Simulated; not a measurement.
# Al2Cl3: a trial structure relaxed, part 2 of 2

Aim: relax Al2Cl3 from this start, A-type sesquioxide type (P-3m1, No. 164), and see where it ends.

DFT PBE, scalar-relativistic, plane waves, PAW.

## Step 4: Relaxing cell and atoms

The input, input.yaml:

```yaml
crystal:
  lattice:
    - [4.1081900007, 0.0, 0.0]
    - [-2.0540950004, 3.5577969042, 0.0]
    - [0.0, 0.0, 9.3970431349]
  atoms:
    - { symbol: Al, position: [0.3333333333, 0.6666666667, 0.1768292775] }
    - { symbol: Al, position: [0.6666666667, 0.3333333333, 0.8231707225] }
    - { symbol: Cl, position: [0.0, 0.0, 0.0] }
    - { symbol: Cl, position: [0.3333333333, 0.6666666667, 0.6942015105] }
    - { symbol: Cl, position: [0.6666666667, 0.3333333333, 0.3057984895] }
basis:
  ecutwfc: 420
kpoints:
  mp_grid: { grid: [12, 12, 4] }
hamiltonian:
  xc: pbe
scf:
  occupations: { method: gaussian, width: 0.1 }
output:
  forces: true
  stress: true
  eigenvalues: true
relax:
  adjacent_minimum: "off"
  f_tol: 0.01
  max_steps: 80
  cell: { stress_tol: 0.05 }
```

Started as:

```sh
$ dft run input.yaml --threads 1 --pin off --max-ram 2560MiB --backend cpu --events-out ev --progress --plain --runs-dir out
```

Log:

```text
Warning: RAYON_NUM_THREADS=1 ignored (pool sized by the plan → 1); use --threads N
Engine: dft, x86_64-unknown-linux-gnu
Pseudopotentials: kind: paw
Pseudopotential: Al, paw, valence charge 3, recommended cutoff 420 eV (normal), Al.paw
Pseudopotential: Cl, paw, valence charge 7, recommended cutoff 420 eV (normal), Cl.paw
Functional definition: PBE
  parameter kappa = 0.804
  parameter beta = 0.06672455060314922
  exchange = pbe_x(kappa = kappa, mu = beta*pi^2/3)
  correlation = pbe_c(beta = beta)
Crystal: 5 atoms, lattice volume = 137.348 Å³
Basis set: ecut = 420 eV, 2683 PW (Γ), exchange–correlation on 60×60×128 points (8 copies of the dense FFT grid, shifted against one another)
Bands: 19, of which v1, the nominal top of the filled ones, is band 14 counted from 1 (13 counted from 0)
Symmetry: 12 space group operations
Space group: P-3m1 (ITA 164), of the structure as read, at distance tolerance 5.2e-5 Å
k-points: 69 of 576
Non-local potential: Al, projectors of the file, l = 0: 2, l = 1: 2, l = 2: 1
Non-local potential: Cl, projectors of the file, l = 0: 2, l = 1: 2, l = 2: 2
PAW form: soft (Blöchl's): semilocal exchange-correlation on the pseudo side does not see the compensation charge
PAW one-centre angular grid: Al, 110 points (default); XC on 64 Gauss nodes
PAW one-centre angular grid: Cl, 110 points (default); XC on 64 Gauss nodes
Initial density: superposition of atomic densities (neutral atoms: chi_scale 0, normalization atom), corrected by the library's trained network
Initial wavefunctions: pseudopotential atomic-orbital guess
Functional: x = pbe(κ = 0.804, μ = 0.2195149727645171), c = pbe(β = 0.06672455060314922)
SCF iter   1: F=—  HF=-4316.224518 eV  |F-HF|=—  |Δ(HF+E_count)|=         —  Δρ=4.02e-3  dr2=6.23e-2  ethr=1.77e-3  ⟨swp⟩=6.8  Hψ=7152  notcnv=0
preconditioner: auto → LDOS  [metal: Δε(μ)=0.056 eV  Ē_g=10.233 eV  σ=0.100 eV  W_gap=0.30  n_scr=24 (ndim 8)  ℏωp=16.5 eV  f_vac=0.089  D(μ)=2.27/eV (n_scr^D=4)  β→1.0]
SCF iter   2: F=—  HF=-4316.210214 eV  |F-HF|=—  |Δ(HF+E_count)|=   1.43e-2  Δρ=2.17e-3  dr2=8.93e-3  ethr=2.31e-4  ⟨swp⟩=2.9  Hψ=2775  notcnv=0  defer=50
SCF iter   3: F=—  HF=-4316.209085 eV  |F-HF|=—  |Δ(HF+E_count)|=   1.13e-3  Δρ=8.31e-4  dr2=3.03e-3  ethr=3.31e-5  ⟨swp⟩=2.0  Hψ=1926  notcnv=0  defer=50
SCF iter   4: F=—  HF=-4316.208383 eV  |F-HF|=—  |Δ(HF+E_count)|=   7.02e-4  Δρ=2.47e-4  dr2=2.13e-4  ethr=1.12e-5  ⟨swp⟩=2.0  Hψ=1850  notcnv=0  defer=50
SCF iter   5: F=—  HF=-4316.208337 eV  |F-HF|=—  |Δ(HF+E_count)|=   4.61e-5  Δρ=7.54e-5  dr2=1.18e-5  ethr=7.89e-7  ⟨swp⟩=2.0  Hψ=1968  notcnv=0  defer=50
SCF iter   6: F=—  HF=-4316.208321 eV  |F-HF|=—  |Δ(HF+E_count)|=   1.62e-5  Δρ=2.42e-5  dr2=1.93e-6  ethr=4.39e-8  ⟨swp⟩=2.0  Hψ=2155  notcnv=0  defer=66
SCF iter   7: F=—  HF=-4316.208320 eV  |F-HF|=—  |Δ(HF+E_count)|=   1.59e-7  Δρ=6.14e-6  dr2=1.91e-7  ethr=7.17e-9  ⟨swp⟩=2.7  Hψ=2033  notcnv=0  defer=66
SCF iter   8: F=-4316.208320 eV  HF=-4316.208320 eV  |F-HF|=3.72e-9  |Δ(HF+E_count)|=   2.72e-8  Δρ=1.09e-6  dr2=4.72e-9  ethr=3.70e-10  ⟨swp⟩=9.0  Hψ=5956  notcnv=0
SCF 1 converged in 8 iterations: F = -4316.208320 eV  dr2 = 4.72e-9
relax step   1: F+E_penalty+E_count = -4316.20832035 eV  Δ(F+E_penalty+E_count) = +0.000e0 eV  max|allowed force component| = 1.987e-2 eV/Å  Δτ_max = 0.0000 Å  P = +0.006 GPa  Ω = 137.348 Å³  (8 SCF iters, dr2 threshold 1.00e-7 eV, accepted)
Crystal: 5 atoms, lattice volume = 138.373 Å³
Initial density: handed on by an earlier stage of this run
Initial wavefunctions: those handed on with the density
iter 1 solved again at ethr=4.36e-6 eV; its pass at ethr=3.10e-3 eV (dr2=1.18e-3 eV) is discarded
SCF iter   1: F=—  HF=-4316.209958 eV  |F-HF|=—  |Δ(HF+E_count)|=         —  Δρ=1.12e-3  dr2=1.26e-3  ethr=4.36e-6  ⟨swp⟩=2.0  Hψ=7640  notcnv=0
preconditioner: auto → LDOS  [metal: Δε(μ)=0.068 eV  Ē_g=10.185 eV  σ=0.100 eV  W_gap=0.36  n_scr=24 (ndim 8)  ℏωp=16.4 eV  f_vac=0.108  D(μ)=2.18/eV (n_scr^D=4)  β→1.0]
SCF iter   2: F=—  HF=-4316.209938 eV  |F-HF|=—  |Δ(HF+E_count)|=   1.95e-5  Δρ=5.22e-4  dr2=5.87e-4  ethr=4.36e-6  ⟨swp⟩=2.0  Hψ=2182  notcnv=0
SCF iter   3: F=—  HF=-4316.209768 eV  |F-HF|=—  |Δ(HF+E_count)|=   1.70e-4  Δρ=1.47e-4  dr2=4.40e-5  ethr=2.17e-6  ⟨swp⟩=2.0  Hψ=2069  notcnv=0
SCF iter   4: F=—  HF=-4316.209783 eV  |F-HF|=—  |Δ(HF+E_count)|=   1.50e-5  Δρ=2.24e-5  dr2=8.50e-7  ethr=1.63e-7  ⟨swp⟩=2.0  Hψ=2044  notcnv=0
SCF iter   5: F=—  HF=-4316.209785 eV  |F-HF|=—  |Δ(HF+E_count)|=   2.45e-6  Δρ=4.92e-6  dr2=3.74e-8  ethr=3.15e-9  ⟨swp⟩=2.0  Hψ=2120  notcnv=0
SCF iter   6: F=-4316.209785 eV  HF=-4316.209785 eV  |F-HF|=3.83e-9  |Δ(HF+E_count)|=   2.00e-8  Δρ=1.32e-6  dr2=5.75e-9  ethr=9.13e-11  ⟨swp⟩=4.3  Hψ=4646  notcnv=0
SCF 2 converged in 6 iterations: F = -4316.209785 eV  dr2 = 5.75e-9
relax step   2: F+E_penalty+E_count = -4316.20978543 eV  Δ(F+E_penalty+E_count) = -1.465e-3 eV  max|allowed force component| = 3.345e-3 eV/Å  Δτ_max = 0.0430 Å  P = +0.052 GPa  Ω = 138.373 Å³  energy of the carried Pulay correction = -4.174e-5 eV  (6 SCF iters, dr2 threshold 2.47e-8 eV, accepted)
Crystal: 5 atoms, lattice volume = 138.932 Å³
iter 1 solved again at ethr=5.28e-7 eV; its pass at ethr=3.10e-3 eV (dr2=1.43e-4 eV) is discarded
SCF iter   1: F=—  HF=-4316.209869 eV  |F-HF|=—  |Δ(HF+E_count)|=         —  Δρ=3.12e-4  dr2=1.45e-4  ethr=5.28e-7  ⟨swp⟩=2.7  Hψ=7531  notcnv=0
preconditioner: auto → LDOS  [metal: Δε(μ)=0.072 eV  Ē_g=10.181 eV  σ=0.100 eV  W_gap=0.38  n_scr=24 (ndim 8)  ℏωp=16.4 eV  f_vac=0.111  D(μ)=2.15/eV (n_scr^D=4)  β→1.0]
SCF iter   2: F=—  HF=-4316.209865 eV  |F-HF|=—  |Δ(HF+E_count)|=   3.39e-6  Δρ=1.91e-4  dr2=8.76e-5  ethr=5.28e-7  ⟨swp⟩=2.0  Hψ=2182  notcnv=0
SCF iter   3: F=—  HF=-4316.209878 eV  |F-HF|=—  |Δ(HF+E_count)|=   1.30e-5  Δρ=4.12e-5  dr2=4.29e-6  ethr=3.25e-7  ⟨swp⟩=2.0  Hψ=2040  notcnv=0
SCF iter   4: F=—  HF=-4316.209880 eV  |F-HF|=—  |Δ(HF+E_count)|=   1.08e-6  Δρ=9.13e-6  dr2=2.80e-7  ethr=1.59e-8  ⟨swp⟩=2.6  Hψ=2205  notcnv=0
SCF iter   5: F=—  HF=-4316.209880 eV  |F-HF|=—  |Δ(HF+E_count)|=   3.63e-8  Δρ=2.89e-6  dr2=1.93e-8  ethr=1.04e-9  ⟨swp⟩=2.6  Hψ=2049  notcnv=0
SCF iter   6: F=-4316.209880 eV  HF=-4316.209880 eV  |F-HF|=4.91e-10  |Δ(HF+E_count)|=   4.44e-9  Δρ=7.86e-7  dr2=1.06e-9  ethr=3.70e-11  ⟨swp⟩=4.0  Hψ=4328  notcnv=0
SCF 3 converged in 6 iterations: F = -4316.209880 eV  dr2 = 1.06e-9
relax step   3: F+E_penalty+E_count = -4316.20987951 eV  Δ(F+E_penalty+E_count) = -9.408e-5 eV  max|allowed force component| = 9.321e-4 eV/Å  Δτ_max = 0.0117 Å  P = +0.014 GPa  Ω = 138.932 Å³  energy of the carried Pulay correction = -6.440e-5 eV  (6 SCF iters, dr2 threshold 9.98e-9 eV, accepted)
Initial wavefunctions: pseudopotential atomic-orbital guess (no wavefunctions were taken with the density)
iter 1 solved again at ethr=3.61e-7 eV; its pass at ethr=3.10e-3 eV (dr2=9.75e-5 eV) is discarded
SCF iter   1: F=—  HF=-4316.209896 eV  |F-HF|=—  |Δ(HF+E_count)|=         —  Δρ=9.95e-6  dr2=6.96e-9  ethr=3.61e-7  ⟨swp⟩=3.1  Hψ=10985  notcnv=0
eigensolver tolerance schedule: the retry pair's looser diagonalisation over-reported the residual by 14015.55 of it (diagonalisation noise at an unbounded share of the residual, at the tolerance the schedule requests for it); recorded, not acted on — ethr = c·dr2/N_el stays at c = 1.0e-1
preconditioner: auto → LDOS  [metal: Δε(μ)=0.072 eV  Ē_g=10.181 eV  σ=0.100 eV  W_gap=0.38  n_scr=24 (ndim 8)  ℏωp=16.4 eV  f_vac=0.110  D(μ)=2.15/eV (n_scr^D=4)  β→1.0]
SCF iter   2: F=—  HF=-4316.209947 eV  |F-HF|=—  |Δ(HF+E_count)|=   5.06e-5  Δρ=1.53e-6  dr2=3.34e-9  ethr=2.58e-11  ⟨swp⟩=3.0  Hψ=3194  notcnv=0
SCF iter   3: F=—  HF=-4316.209947 eV  |F-HF|=—  |Δ(HF+E_count)|=   1.05e-8  Δρ=4.93e-7  dr2=1.74e-10  ethr=1.24e-11  ⟨swp⟩=2.7  Hψ=2090  notcnv=0
SCF iter   4: F=—  HF=-4316.209947 eV  |F-HF|=—  |Δ(HF+E_count)|=   1.02e-8  Δρ=1.57e-7  dr2=7.81e-11  ethr=1.00e-12  ⟨swp⟩=6.4  Hψ=6341  notcnv=0
SCF iter   5: F=-4316.209947 eV  HF=-4316.209947 eV  |F-HF|=7.28e-12  |Δ(HF+E_count)|=  5.09e-11  Δρ=4.80e-8  dr2=4.27e-12  ethr=1.00e-12  ⟨swp⟩=4.0  Hψ=4282  notcnv=0
SCF 4 converged in 5 iterations: F = -4316.209947 eV  dr2 = 4.27e-12
relax step   4: F+E_penalty+E_count = -4316.20994710 eV  Δ(F+E_penalty+E_count) = -6.759e-5 eV  max|allowed force component| = 9.385e-4 eV/Å  Δτ_max = 0.0000 Å  P = +0.015 GPa  Ω = 138.932 Å³  stress off target by 2.69e-2 GPa  SCF on the basis re-selected at this cell (its energy is not comparable with the rows above)  (5 SCF iters)
basis re-selected at this cell: Δ(F+E_penalty+E_count) = -6.759e-5 eV, ΔP = +0.001 GPa vs the last step (what re-selecting the basis moved, of the pressure what is left beyond the Pulay correction that the steps carried, after the strain that the cell walked since its last selection, with what the two solves' SCF thresholds leave and, on support functions, any second-order correction that the steps lacked; it is no measure of the basis error at this ecutwfc). This SCF's stress stands 2.69e-2 GPa from its target on what of the cell is left free (relax.cell.stress_tol is 5.00e-2 GPa) and its largest allowed force component is 9.38e-4 eV/Å (relax.f_tol is 1.00e-2 eV/Å): within both
SCF converged after 5 iterations
Free energy (F): -4316.209947 eV
Harris-Foulkes:  -4316.209947 eV  (|F-HF|=7.28e-12)
Internal energy: -4316.199215 eV  (E = F + TS)
E sigma→0 (E₀):  -4316.204581 eV
Entropy (-TS):   -0.010732 eV (-2.146 meV/atom)
Fermi energy:    3.503930 eV
--- Per-component energies (eV) ---
  E_band       = -95.926356
  E_kinetic    = 518.398508
  E_local      = -994.641851  (includes V_loc(G=0)·N_el)
  E_nonlocal   = 108.807681
  E_hartree    = 342.775644
  E_xc         = -396.091566
  E_vxc        = -417.462930  (∫ρ·V_xc dr)
  E_paw        = -2911.082543  (= ΣΔE_a)
  E_vpaw       = 3.420708  (= ΣTr[D̂ρ^β])
  E_aug_tail   = 0.000270  (compensation charges beyond the density's cutoff)
  E_ewald      = -984.365359
  E_smearing   = -0.010732  (= −TS)
  E_closure    = 0.000000  (closes the sum)
  Σ components = -4316.209947   (vs F -4316.209947, Δ=0.00e0)
--- Forces (eV/Å), atoms counted from 1 ---
  atom   1  Al     0.00000000    -0.00000000     0.00093849
  atom   2  Al    -0.00000000     0.00000000    -0.00093849
  atom   3  Cl     0.00000000    -0.00000000     0.00000000
  atom   4  Cl     0.00000000    -0.00000000    -0.00007560
  atom   5  Cl    -0.00000000     0.00000000     0.00007560
  max |Σ_I F_I| component: 2.78e-17 eV/Å
--- Stress (GPa, compression-positive) ---
        0.008292       0.000000      -0.000000
        0.000000       0.008292       0.000000
       -0.000000       0.000000       0.026932
  P = ⅓ Tr σ = 0.0145 GPa (0.145 kbar)
--- Band table (eV; the first three rows and the last of 69) ---
  k-point 0: bands = ["-13.3034", "-12.7738", "-12.6465", "-3.0139", "-1.7814", "-1.0350", "-1.0350", "-0.7415", "-0.7415", "-0.6551", "-0.6551", "-0.0490", "1.5671", "3.0847", "4.4812", "6.3981", "6.3981", "7.1728", "7.6750"]
  k-point 1: bands = ["-13.3006", "-12.7908", "-12.6320", "-3.0398", "-1.6957", "-1.0363", "-1.0363", "-0.7317", "-0.7317", "-0.6638", "-0.6638", "-0.1915", "1.7300", "2.9921", "4.4904", "6.3887", "6.3887", "7.1528", "7.7002"]
  k-point 2: bands = ["-13.2979", "-12.8054", "-12.6200", "-3.0640", "-1.6015", "-1.0375", "-1.0375", "-0.7182", "-0.7182", "-0.6762", "-0.6762", "-0.3323", "1.9016", "2.8793", "4.4993", "6.3795", "6.3795", "7.1316", "7.7255"]
  k-point 68: bands = ["-12.9345", "-12.5579", "-12.5579", "-3.2064", "-3.2064", "-2.4281", "-1.8182", "-1.8182", "-1.6525", "-0.7040", "-0.5852", "-0.5852", "3.3871", "3.3871", "6.6828", "7.3653", "7.3653", "7.4664", "7.4664"]
--- Relaxed structure (3 steps of the walk, 3 accepted, 1 SCFs on fresh bases) ---
  F+E_penalty+E_count = -4316.20994710 eV   max|allowed force component| = 9.385e-4 eV/Å   (the final SCF, on the basis selected at the relaxed cell)
  cell:  # Å, volume = 138.9321 Å³
    - [4.126648148267424, 2.8997147302644598e-11, 1.0636938421290511e-18]
    - [-2.0633240741588246, 3.5737821288651035, -2.1273876842580872e-18]
    - [2.433085352723169e-18, -4.214227449999736e-18, 9.420567959720913]
  atoms:
    - { symbol: Al, position: [0.33333333333333337, 0.6666666666666667, 0.17311627356875975] }
    - { symbol: Al, position: [0.6666666666666666, 0.33333333333333337, 0.8268837264312403] }
    - { symbol: Cl, position: [-1.9987148502335013e-34, -7.939456151629427e-35, 3.4773807662694575e-69] }
    - { symbol: Cl, position: [0.33333333333333337, 0.6666666666666667, 0.7000139360319588] }
    - { symbol: Cl, position: [0.6666666666666666, 0.33333333333333337, 0.2999860639680412] }
```

It took 20 s on 1 thread of Intel Xeon 6975P-C (Granite Rapids), shared host; peak memory 0.51 GiB.

Relaxation path:

| step | energy from step 1 (eV/cell) | largest force component (eV/Å) | pressure (GPa) | volume (Å³) |
| --- | --- | --- | --- | --- |
| 1 | 0.0000 | 0.0199 | 0.01 | 137.35 |
| 2 | -0.0015 | 0.0033 | 0.05 | 138.37 |
| 3 | -0.0016 | 0.0009 | 0.01 | 138.93 |
| 4 | -0.0016 | 0.0009 | 0.01 | 138.93 |

Step 1 is the start. Step 4 repeats the geometry before it on a plane-wave basis chosen anew for that cell, so its energy need not be comparable with the rows above.

|  | before | after | change |
| --- | --- | --- | --- |
| a (Å) | 4.108 | 4.127 | +0.4 % |
| b (Å) | 4.108 | 4.127 | +0.4 % |
| c (Å) | 9.397 | 9.421 | +0.3 % |
| volume (Å³/atom) | 27.47 | 27.79 | +1.2 % |
| shortest distance (Å) | 2.664 | 2.665 | +0.1 % |
| space group (0.01 Å) | P-3m1 | P-3m1 | same |

The run keeps the 12 symmetry operations of the start, so it could not have lowered the symmetry.

## Step 5: Changing settings: symmetry.detect false, mp_grid.grid [4, 4, 1], n_extra_bands 1

The input, input.yaml:

```yaml
crystal:
  lattice:
    - [4.1266481483, 0.0, 0.0]
    - [-2.0633240742, 3.5737821289, 0.0]
    - [0.0, 0.0, 9.4205679597]
  atoms:
    - { symbol: Al, position: [0.3333333333, 0.6666666667, 0.1731162736] }
    - { symbol: Al, position: [0.6666666667, 0.3333333333, 0.8268837264] }
    - { symbol: Cl, position: [0.0, 0.0, 0.0] }
    - { symbol: Cl, position: [0.3333333333, 0.6666666667, 0.700013936] }
    - { symbol: Cl, position: [0.6666666667, 0.3333333333, 0.299986064] }
  symmetry: { detect: false }
basis:
  ecutwfc: 420
kpoints:
  mp_grid: { grid: [4, 4, 1] }
hamiltonian:
  xc: pbe
scf:
  occupations: { method: gaussian, width: 0.1 }
  n_extra_bands: 1
output:
  forces: true
  eigenvalues: true
  stress: true
```

Started as:

```sh
$ dft run input.yaml --threads 1 --pin off --max-ram 2560MiB --backend cpu --events-out ev --progress --plain --runs-dir out
```

Log:

```text
Warning: RAYON_NUM_THREADS=1 ignored (pool sized by the plan → 1); use --threads N
scf.n_extra_bands = 1 over 14 filled bands (N_el = 27.0): the run solves 15 bands
[... 9 set-up lines as earlier in the session ...]
Crystal: 5 atoms, lattice volume = 138.932 Å³
Basis set: ecut = 420 eV, 2683 PW (Γ), exchange–correlation on 60×60×128 points (8 copies of the dense FFT grid, shifted against one another)
Bands: 15, of which v1, the nominal top of the filled ones, is band 14 counted from 1 (13 counted from 0)
Symmetry: 1 space group operations
k-points: 10 of 16 (time reversal used)
[... 8 set-up lines as earlier in the session ...]
SCF iter   1: F=—  HF=-4316.243101 eV  |F-HF|=—  |Δ(HF+E_count)|=         —  Δρ=3.91e-3  dr2=5.17e-2  ethr=1.77e-3  ⟨swp⟩=6.9  Hψ=819  notcnv=0
preconditioner: auto → LDOS  [insulator: Δε(μ)=0.464 eV  Ē_g=8.652 eV  σ=0.100 eV  W_gap=0.83  n_scr=24 (ndim 8)  ℏωp=16.4 eV  f_vac=0.109  D(μ)=2.65/eV (n_scr^D=10)  ε∞_Penn≈4.6  β→1.0]
SCF iter   2: F=—  HF=-4316.231827 eV  |F-HF|=—  |Δ(HF+E_count)|=   1.13e-2  Δρ=2.18e-3  dr2=9.54e-3  ethr=1.92e-4  ⟨swp⟩=2.6  Hψ=355  notcnv=0
SCF iter   3: F=—  HF=-4316.230447 eV  |F-HF|=—  |Δ(HF+E_count)|=   1.38e-3  Δρ=8.38e-4  dr2=2.65e-3  ethr=3.53e-5  ⟨swp⟩=2.0  Hψ=249  notcnv=0
SCF iter   4: F=—  HF=-4316.229719 eV  |F-HF|=—  |Δ(HF+E_count)|=   7.28e-4  Δρ=2.46e-4  dr2=2.20e-4  ethr=9.82e-6  ⟨swp⟩=2.0  Hψ=253  notcnv=0
SCF iter   5: F=—  HF=-4316.229674 eV  |F-HF|=—  |Δ(HF+E_count)|=   4.52e-5  Δρ=7.44e-5  dr2=1.19e-5  ethr=8.16e-7  ⟨swp⟩=2.0  Hψ=257  notcnv=0
SCF iter   6: F=—  HF=-4316.229716 eV  |F-HF|=—  |Δ(HF+E_count)|=   4.19e-5  Δρ=3.25e-5  dr2=3.31e-6  ethr=4.41e-8  ⟨swp⟩=2.0  Hψ=270  notcnv=0
SCF iter   7: F=—  HF=-4316.229715 eV  |F-HF|=—  |Δ(HF+E_count)|=   5.91e-7  Δρ=8.21e-6  dr2=3.57e-7  ethr=1.23e-8  ⟨swp⟩=2.1  Hψ=230  notcnv=0
SCF iter   8: F=-4316.229715 eV  HF=-4316.229715 eV  |F-HF|=1.15e-8  |Δ(HF+E_count)|=   5.59e-8  Δρ=1.94e-6  dr2=1.46e-8  ethr=3.70e-10  ⟨swp⟩=4.3  Hψ=598  notcnv=0
SCF 1 converged in 8 iterations: F = -4316.229715 eV  dr2 = 1.46e-8
SCF converged after 8 iterations
Free energy (F): -4316.229715 eV
Harris-Foulkes:  -4316.229715 eV  (|F-HF|=1.15e-8)
Internal energy: -4316.216465 eV  (E = F + TS)
E sigma→0 (E₀):  -4316.223090 eV
Entropy (-TS):   -0.013250 eV (-2.650 meV/atom)
Fermi energy:    3.493207 eV
--- Per-component energies (eV) ---
  E_band       = -96.192324
  E_kinetic    = 518.228143
  E_local      = -994.265202  (includes V_loc(G=0)·N_el)
  E_nonlocal   = 108.778134
  E_hartree    = 342.509870
  E_xc         = -396.046722
  E_vxc        = -417.405132  (∫ρ·V_xc dr)
  E_paw        = -2911.055599  (= ΣΔE_a)
  E_vpaw       = 3.450517  (= ΣTr[D̂ρ^β])
  E_aug_tail   = 0.000270  (compensation charges beyond the density's cutoff)
  E_ewald      = -984.365359
  E_smearing   = -0.013250  (= −TS)
  E_closure    = -0.000000  (closes the sum)
  Σ components = -4316.229715   (vs F -4316.229715, Δ=0.00e0)
--- Forces (eV/Å), atoms counted from 1 ---
  atom   1  Al    -0.00000023    -0.00000036     0.05749388
  atom   2  Al     0.00000033     0.00000027    -0.05749376
  atom   3  Cl    -0.00000005     0.00000009    -0.00000010
  atom   4  Cl     0.00000027     0.00000017     0.02335904
  atom   5  Cl    -0.00000021    -0.00000017    -0.02335911
  max |Σ_I F_I| component: 1.04e-7 eV/Å
--- Stress (GPa, compression-positive) ---
       -0.047231      -0.000002       0.000001
       -0.000002      -0.047227       0.000002
        0.000001       0.000001      -0.214400
  P = ⅓ Tr σ = -0.1030 GPa (-1.030 kbar)
--- Band table (eV; the first three rows and the last of 10) ---
  k-point 0: bands = ["-13.3184", "-12.7803", "-12.6556", "-3.0253", "-1.7880", "-1.0520", "-1.0520", "-0.7467", "-0.7467", "-0.6621", "-0.6621", "-0.0566", "1.5604", "3.0823", "4.4724"]
  k-point 1: bands = ["-13.1671", "-12.6836", "-12.6134", "-3.0523", "-2.6647", "-1.8293", "-1.4349", "-1.2336", "-0.9079", "-0.7558", "-0.6705", "-0.2388", "2.6945", "3.0766", "5.5055"]
  k-point 2: bands = ["-12.9926", "-12.5977", "-12.5689", "-3.6429", "-2.8003", "-2.6120", "-1.7031", "-1.1028", "-1.0851", "-0.8616", "-0.7323", "-0.4038", "2.1242", "3.8240", "5.4175"]
  k-point 9: bands = ["-12.9926", "-12.5977", "-12.5689", "-3.6429", "-2.8003", "-2.6120", "-1.7031", "-1.1028", "-1.0851", "-0.8616", "-0.7323", "-0.4038", "2.1242", "3.8240", "5.4175"]
```

Run time: 1.2 s. Hardware: 1 thread of Intel Xeon 6975P-C (Granite Rapids), shared host; peak memory 0.34 GiB.

| run | ending | energy change | pressure (GPa) | gap (eV) | force (eV/Å) | cycles | time |
| --- | --- | --- | --- | --- | --- | --- | --- |
| step 4 | converged | 0 | 0.0 | 0.00 | 0.00 | - | 20 s |
| variant | converged | -4.0 meV/atom | -0.1 | 0.00 | 0.06 | 8 | 1.2 s |

Changing the use of symmetry, k-point mesh and band count moves the energy by -4.0 meV/atom, and the largest force goes from 0.00 to 0.06 eV/Å. Sampling errors of the energy have no fixed sign. Of the settings changed, the mesh is the one that moves energies this far. These settings are too coarse to quote as the system's properties.

## Step 6: Results

This closing draws on all 2 parts. Changes of volume or cell count from the first structure of part 1.

Formation energies count from the elements, computed with the same settings in runs not shown here.

| quantity | value |
| --- | --- |
| cell | a = 4.127 Å, b = 4.127 Å, c = 9.421 Å, α = 90.00°, β = 90.00°, γ = 120.00° |
| space group | P-3m1 (No. 164) |
| volume | 27.79 Å³/atom |
| gap on the mesh | none (metal) |
| formation energy from the elements | -0.573 eV/atom |

**Reading.** The space group stayed P-3m1, and from the first guess the volume went from 21.07 to 27.79 Å³/atom. With -0.57 eV/atom it lies under the elements, which doesn't yet make it stable against other compounds of them. The final runs have no spin polarisation, so no magnetic state was tried and one may lie lower. Layers here are held mostly by dispersion, which this level lacks, so their spacing and the stiffness across them are unreliable there.
